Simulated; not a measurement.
# TiAl4Ni3: from a guess to a relaxed structure

Where does this trial cell of TiAl4Ni3 go when cell and atoms are let free?

Program: an electronic-structure code. Level of theory: DFT PBE, scalar-relativistic, plane waves, PAW. These are calculated values, not measurements.

## (1) Starting point

The structure is tetragonal, space group P4/mmm (No. 123). The conventional cell has a = 5.979 Å, b = 5.979 Å, c = 2.990 Å, α = 90.00°, β = 90.00°, γ = 90.00°. Ti (site symmetry 4/mmm) is surrounded by 8 Al at 2.59 Å. Al (site symmetry m2m) has 2 Ti at 2.59 Å and 6 Ni at 2.59 Å as nearest neighbours. Ni (site symmetry mmm) is surrounded by 8 Al at 2.59 Å. Ni (site symmetry 4/mmm) is surrounded by 8 Al at 2.59 Å.

As a file:

```xyz
8
Lattice="5.9794 0.0000 0.0000 0.0000 5.9794 0.0000 0.0000 0.0000 2.9897" Properties=species:S:1:pos:R:3 pbc="T T T"
Ti    2.9897    2.9897    1.4948
Al    1.4948    4.4845    0.0000
Al    1.4948    1.4948    0.0000
Al    4.4845    4.4845    0.0000
Al    4.4845    1.4948    0.0000
Ni    2.9897    0.0000    1.4948
Ni    0.0000    0.0000    1.4948
Ni    0.0000    2.9897    1.4948
```

The start is an ordering of an alloy on its end members' structure types: elements ordered on the sites of the AlNi type, Ti/Ni on Ni (P4/mmm, No. 123).

## (2) A first look at the guess

Input file input.yaml:

```yaml
crystal:
  lattice:
    - [5.97938784, 0.0, 0.0]
    - [0.0, 5.97938784, 0.0]
    - [0.0, 0.0, 2.98969392]
  atoms:
    - { symbol: Ti, position: [0.5, 0.5, 0.5] }
    - { symbol: Al, position: [0.25, 0.75, 0.0] }
    - { symbol: Al, position: [0.25, 0.25, 0.0] }
    - { symbol: Al, position: [0.75, 0.75, 0.0] }
    - { symbol: Al, position: [0.75, 0.25, 0.0] }
    - { symbol: Ni, position: [0.5, 0.0, 0.5], spin: 2.0 }
    - { symbol: Ni, position: [0.0, 0.0, 0.5], spin: 2.0 }
    - { symbol: Ni, position: [0.0, 0.5, 0.5], spin: 2.0 }
basis:
  ecutwfc: 420
kpoints:
  mp_grid: { grid: [4, 4, 6] }
hamiltonian:
  xc: pbe
scf:
  occupations: { method: gaussian, width: 0.1 }
  lower_state_search: "off"
output:
  forces: true
  stress: true
  eigenvalues: true
  populations: true
magnetization:
  spin_polarized: true
```

Command:

```sh
$ dft run input.yaml --threads 1 --pin off --max-ram 2560MiB --backend cpu --events-out ev --progress --plain --runs-dir out
```

Output, shortened:

```text
Warning: RAYON_NUM_THREADS=1 ignored (pool sized by the plan → 1); use --threads N
[...]
Pseudopotentials: kind: paw
Pseudopotential: Ti, paw, valence charge 12, recommended cutoff 420 eV (normal), Ti.paw
Pseudopotential: Al, paw, valence charge 3, recommended cutoff 420 eV (normal), Al.paw
Pseudopotential: Ni, paw, valence charge 18, recommended cutoff 420 eV (normal), Ni.paw
Functional definition: PBE
[...]
Crystal: 8 atoms, lattice volume = 106.891 Å³
Basis set: ecut = 420 eV, 2017 PW (Γ), exchange–correlation on 80×80×40 points (8 copies of the dense FFT grid, shifted against one another)
Bands: 51, of which v1, the nominal top of the filled ones, is band 39 counted from 1 (38 counted from 0)
Symmetry: 16 space group operations
Space group: P4/mmm (ITA 123), of the structure as read, at distance tolerance 4.7e-5 Å
[...]
WARN: the starting moments were not kept: the SCF closed with an absolute magnetisation of 2.3e-5 μB, where they sum to 6 μB in size (3 sites). That is at most 0.1 of that sum. Measured as dr2_m measures the in/out step, that magnetisation stands 1.0e-10 eV from none, at or under the [...]
  atom   3  Al    -1.04393906    -1.04393906     0.00000000
  atom   4  Al     1.04393906     1.04393906     0.00000000
  atom   5  Al     1.04393906    -1.04393906     0.00000000
  atom   6  Ni     0.00000000     0.00000000     0.00000000
  atom   7  Ni     0.00000000     0.00000000     0.00000000
  atom   8  Ni     0.00000000    -0.00000000     0.00000000
[...]
--- Stress (GPa, compression-positive) ---
       -1.162929       0.000000       0.000000
        0.000000      -1.162929       0.000000
        0.000000       0.000000      -0.183007
  P = ⅓ Tr σ = -0.8363 GPa (-8.363 kbar)
--- Band table (eV; the first three rows and the last of 48) ---
[...]
--- Löwdin populations: 8 sites ---
  site symbol       q [e]    m [muB]
     0     Ti     11.6661     0.0000
     1     Al      3.3121     0.0000
     2     Al      3.3121     0.0000
     3     Al      3.3121     0.0000
     4     Al      3.3121     0.0000
     5     Ni     17.5061     0.0000
     6     Ni     17.4720     0.0000
     7     Ni     17.5061     0.0000
  spilling = 0.007709 (of n_electrons = 78.000000)
```

It took 61 s on 1 thread of Intel Xeon at 2.50GHz (Skylake/Cascade Lake), shared host; peak memory 0.53 GiB.

Per atom:

| atom | Löwdin electrons |
| --- | --- |
| Ti1 | 11.67 |
| Al2 | 3.31 |
| Al3 | 3.31 |
| Al4 | 3.31 |
| Al5 | 3.31 |
| Ni6 | 17.51 |
| Ni7 | 17.47 |
| Ni8 | 17.51 |

The Löwdin counts miss 0.60 of the 78 electrons, which the atomic orbitals do not span, so they are no charges.

The probe gives pressure -0.8 GPa, largest force 1.48 eV/Å, gap on this mesh none (metal). A cheap, loose relaxation comes first.

(Part 1 of 4 ends here.)
